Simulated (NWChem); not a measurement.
Species: acetate (C$_{2}$H$_{3}$O$_{2}$ anion); SMILES CC(=O)[O-]

```xyz
7

C     -0.0374     1.3515     0.0002
C     -0.0021    -0.2079     0.0003
O     -1.1141    -0.7927    -0.0002
O      1.1476    -0.7158    -0.0001
H      0.5082     1.7333     0.8786
H     -1.0688     1.7334     0.0125
H      0.4849     1.7313    -0.8932
```
Atoms are numbered in this order, from 1.

All runs: NWChem. Pople sets run with spherical d functions. Sets without diffuse functions describe the anion's extra electron poorly. Coordinates come from a B3LYP/def2-SVPD optimisation. Solvent water, SMD (1 M gas to 1 M solution), gas-phase geometry. Reactions with the solvent are ignored.

**Question.** Taking PBE0/6-311++G** as the yardstick, which of these has the fewest basis functions while keeping “solvation free energy (kcal/mol)” within 0.5 kcal/mol of it: PBE0/6-31G*; PBE0/6-311G**; PBE0/STO-3G; PBE0/3-21G; PBE0/6-31+G*?

**Answer.** PBE0/6-31+G*.
```tsv
level	basis functions	solvation free energy (kcal/mol)	relative time (rough)
PBE0/STO-3G	23	-71.8	1
PBE0/3-21G	42	-76.0	2
PBE0/6-31G*	62	-76.2	3
PBE0/6-31+G*	78	-75.6	6
PBE0/6-311G**	90	-75.7	7
PBE0/6-311++G**	109	-75.4	10
```

The yardstick is one finite set, not the basis-set limit.
